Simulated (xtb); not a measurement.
# A workflow on C2H7NOSi (SMILES C1CO[SiH2]N1)

We compute a structure relaxation (GFN-FF), then vibrational wavenumbers of C2H7NOSi. 

The calculation is run with xtb 6.7.1.

2 further runs of the same task are left out: 2 set aside as unsound or not needed.

## Step 1: The system as given

C2H7NOSi has 12 atoms, charge 0, and is taken as a singlet. As SMILES, `C1CO[SiH2]N1`. Geometry: a rough force-field guess. This is one conformer, not always the lowest. The run starts from this shape.

Bond lengths: C1–C2 1.482 Å, C2–O3 1.420 Å, O3–Si4 1.672 Å, C1–N5 1.486 Å, Si4–N5 1.771 Å, C1–H6 1.156 Å, C1–H7 1.120 Å, C2–H8 1.053 Å, C2–H9 1.142 Å, Si4–H10 1.404 Å, Si4–H11 1.499 Å, N5–H12 0.984 Å. Some angles: C1–C2–O3 105.9°, C2–C1–N5 108.3°, C2–O3–Si4 114.4°, O3–Si4–N5 93.1°, C1–N5–Si4 105.5°, C1–C2–H8 113.1°, C1–C2–H9 111.0°, O3–C2–H8 107.2°, O3–C2–H9 110.4°, C2–C1–H6 112.9°.

## Step 2: A geometry optimisation at GFN-FF (run 1)

start.xyz reads:

```xyz
12

C     -0.52910     0.87340     0.40260
C     -0.19970    -0.33660     1.19190
O      0.90990    -0.93720     0.54060
Si     1.04020    -0.56880    -1.08460
N     -0.32090     0.56340    -1.03600
H     -1.61660     1.23300     0.56160
H      0.09430     1.76170     0.67890
H     -0.97650    -1.04690     1.20340
H      0.07080    -0.06310     2.26700
H      2.22140     0.09660    -1.44930
H      0.50250    -1.72120    -1.87830
H     -1.11930     0.09050    -1.36380
```

Started as:

```console
$ xtb start.xyz --gff --chrg 0 --json -o vtight --parallel 1 | tee xtb.out
```

Log:

```text
* xtb version 6.7.1
[...]
   *** GEOMETRY OPTIMIZATION CONVERGED AFTER 16 ITERATIONS ***
[...]
         ::                     SUMMARY                     ::
         :::::::::::::::::::::::::::::::::::::::::::::::::::::
         :: total energy              -1.642916072882 Eh    ::
         :: gradient norm              0.000079840378 Eh/a0 ::
         ::.................................................::
         :: bond energy               -1.682316563233 Eh    ::
         :: angle energy               0.017084969718 Eh    ::
         :: torsion energy             0.003590681527 Eh    ::
         :: repulsion energy           0.091843937739 Eh    ::
         :: electrostat energy        -0.067439228370 Eh    ::
         :: dispersion energy         -0.005605539724 Eh    ::
         :: HB energy                  0.000000000000 Eh    ::
         :: XB energy                  0.000000000000 Eh    ::
         :: bonded atm energy         -0.000074330538 Eh    ::
         :: external energy            0.000000000000 Eh    ::
         :: add. restraining           0.000000000000 Eh    ::
         :: total charge               0.000000000000 e     ::
[...]
molecular dipole:
                 x           y           z       tot (Debye)
 q only:       -0.366       0.239      -0.174       1.195
           -------------------------------------------------
          |                Geometry Summary                 |
[...]
          | TOTAL ENERGY               -1.642916072882 Eh   |
          | GRADIENT NORM               0.000079840378 Eh/α |
           -------------------------------------------------
########################################################################
[WARNING] Runtime exception occurred
-1- gfnff_setup: Could not read topology file.
########################################################################
[...]
```

Standard error:

```text
normal termination of xtb
```

It also wrote xtbopt.xyz:

```text
12
 energy: -1.642916072882 gnorm: 0.000079840378 xtb: 6.7.1
C           -0.56323726984730        0.89595507510050        0.35633474116345
C           -0.14943784075946       -0.34180622679359        1.19375070124167
O            0.85533300619520       -1.08518544050174        0.53927317233517
Si           0.92496909762904       -0.56780277289051       -1.05123905493450
N           -0.39879477272307        0.64275825363471       -1.06995822866474
H           -1.59812131345156        1.20186705179455        0.57398811051443
H            0.07106736712903        1.75610666126852        0.61290922542683
H           -1.00246191037900       -1.01714557746981        1.35333304642876
H            0.23637355264058       -0.05845469100565        2.18431512120958
H            2.23411476312976        0.06770316003987       -1.27276965256470
H            0.68242503470589       -1.71587522699265       -1.94502518173706
H           -1.21522971426911        0.16667973381580       -1.44091200041890
```

It took 0.021 s on 1 thread of Intel Xeon 6975P-C (Granite Rapids), shared host.

Step by step:

| step | energy from the first frame kept (eV) |
| --- | --- |
| 0 | 0.0000 |
| 1 | -0.2831 |
| 2 | -0.3907 |
| 3 | -0.4077 |
| 4 | -0.4172 |
| 5 | -0.4198 |
| 6 | -0.4213 |
| 7 | -0.4220 |
| 8 | -0.4224 |
| 9 | -0.4227 |
| 10 | -0.4228 |
| 11 | -0.4229 |
| 12 | -0.4229 |
| 13 | -0.4230 |
| 14 | -0.4230 |
| 15 | -0.4230 |

After the run. Bond lengths: C1–C2 1.551 Å, C2–O3 1.411 Å, O3–Si4 1.674 Å, C1–N5 1.458 Å, Si4–N5 1.794 Å, C1–H6 1.101 Å, C1–H7 1.099 Å, C2–H8 1.100 Å, C2–H9 1.100 Å, Si4–H10 1.472 Å, Si4–H11 1.475 Å, N5–H12 1.015 Å. Some angles: C1–C2–O3 111.1°, C2–C1–N5 111.1°, C2–O3–Si4 107.9°, O3–Si4–N5 100.8°, C1–N5–Si4 101.0°, C1–C2–H8 111.2°, C1–C2–H9 112.0°, O3–C2–H8 107.2°, O3–C2–H9 107.7°, C2–C1–H6 111.5°.

## Step 3: Vibrational wavenumbers at GFN-FF (run 2)

.CHRG reads:

```
0
```

.UHF reads:

```
0
```

input.xyz reads:

```xyz
12

C     -0.563237     0.895955     0.356335
C     -0.149438    -0.341806     1.193751
O      0.855333    -1.085185     0.539273
Si     0.924969    -0.567803    -1.051239
N     -0.398795     0.642758    -1.069958
H     -1.598121     1.201867     0.573988
H      0.071067     1.756107     0.612909
H     -1.002462    -1.017146     1.353333
H      0.236374    -0.058455     2.184315
H      2.234115     0.067703    -1.272770
H      0.682425    -1.715875    -1.945025
H     -1.215230     0.166680    -1.440912
```

Started as:

```console
$ xtb input.xyz --gff --json --hess > xtb.out 2> xtb.err
```

Log, cut to the lines that bear on the results:

```text
* xtb version 6.7.1
[...]
         ::                     SUMMARY                     ::
         :::::::::::::::::::::::::::::::::::::::::::::::::::::
         :: total energy              -1.642916072881 Eh    ::
         :: gradient norm              0.000079986843 Eh/a0 ::
         ::.................................................::
         :: bond energy               -1.682316620273 Eh    ::
         :: angle energy               0.017084986119 Eh    ::
         :: torsion energy             0.003590683786 Eh    ::
         :: repulsion energy           0.091843986453 Eh    ::
         :: electrostat energy        -0.067439238832 Eh    ::
         :: dispersion energy         -0.005605539822 Eh    ::
         :: HB energy                  0.000000000000 Eh    ::
         :: XB energy                  0.000000000000 Eh    ::
         :: bonded atm energy         -0.000074330312 Eh    ::
         :: external energy            0.000000000000 Eh    ::
         :: add. restraining           0.000000000000 Eh    ::
         :: total charge               0.000000000000 e     ::
[...]
molecular dipole:
                 x           y           z       tot (Debye)
 q only:       -0.366       0.239      -0.174       1.195
           -------------------------------------------------
          |               Frequency Printout                |
[...]
 projected vibrational frequencies (cm⁻¹)
eigval :       -0.00    -0.00    -0.00     0.00     0.00     0.00
eigval :      123.48   205.13   364.10   384.23   415.28   530.44
eigval :      591.86   601.66   620.67   754.48   767.17   795.92
eigval :      852.72   903.92   937.15   969.50  1082.38  1129.14
eigval :     1160.50  1320.68  1325.89  1360.55  1393.66  2146.57
eigval :     2156.81  2921.39  2934.09  2965.90  2973.92  3376.12
 reduced masses (amu)
   1: 17.20   2: 19.00   3: 16.30   4: 13.42   5: 13.49   6: 13.46   7: 10.90   8:  6.67
[...]
          | TOTAL ENERGY               -1.642916072881 Eh   |
          | TOTAL ENTHALPY             -1.546507305088 Eh   |
          | TOTAL FREE ENERGY          -1.582662838527 Eh   |
          | GRADIENT NORM               0.000079986843 Eh/α |
[...]
[WARNING] Runtime exception occurred
-1- gfnff_setup: Could not read topology file.
########################################################################
[...]
```

Standard error:

```text
normal termination of xtb
```

It also wrote vibspectrum:

```text
$vibrational spectrum
#  mode     symmetry     wave number   IR intensity    selection rules
#                         cm**(-1)      (km*mol⁻¹)        IR
     1                      -0.00         0.00000          -
     2                      -0.00         0.00000          -
     3                      -0.00         0.00000          -
     4                       0.00         0.00000          -
     5                       0.00         0.00000          -
     6                       0.00         0.00000          -
     7        a            123.48         9.28908         YES
     8        a            205.13         0.17838         YES
     9        a            364.10         1.51385         YES
    10        a            384.23         1.03043         YES
    11        a            415.28         0.29020         YES
    12        a            530.44         0.87651         YES
    13        a            591.86         0.34744         YES
    14        a            601.66         3.64769         YES
    15        a            620.67        11.73279         YES
    16        a            754.48         2.20538         YES
    17        a            767.17         2.42570         YES
    18        a            795.92        13.84026         YES
    19        a            852.72         0.47318         YES
    20        a            903.92         1.05097         YES
    21        a            937.15         0.15533         YES
    22        a            969.50         1.00645         YES
    23        a           1082.38         8.03482         YES
    24        a           1129.14         1.05961         YES
    25        a           1160.50         1.42236         YES
    26        a           1320.68         2.39371         YES
    27        a           1325.89         2.75031         YES
    28        a           1360.55         0.78572         YES
    29        a           1393.66         0.39181         YES
    30        a           2146.57         9.03437         YES
    31        a           2156.81        15.25186         YES
    32        a           2921.39         1.75349         YES
    33        a           2934.09         0.66975         YES
    34        a           2965.90         1.34499         YES
    35        a           2973.92         0.55892         YES
    36        a           3376.12         6.89836         YES
$end
```

It took 0.025 s on 1 thread of Intel Xeon 6975P-C (Granite Rapids), shared host.

## Step 4: What came out

| quantity | value |
| --- | --- |
| run 1, GFN-FF: steric energy (arbitrary zero) | -1.64292 Eh |
| run 1, GFN-FF: dipole moment (from atomic charges) | 1.20 D |
| run 1, GFN-FF: dispersion energy | -14.72 kJ/mol |
| run 2, GFN-FF: lowest harmonic wavenumber | 123 cm⁻¹ |
| run 2, GFN-FF: highest harmonic wavenumber | 3376 cm⁻¹ |
| run 2, GFN-FF: zero-point energy | 234.5 kJ/mol |

The optimisation (run 1, GFN-FF) took 16 steps and changed the energy by -0.423 eV. All 30 modes (run 2, GFN-FF) are real, so the shape is a minimum at this level.
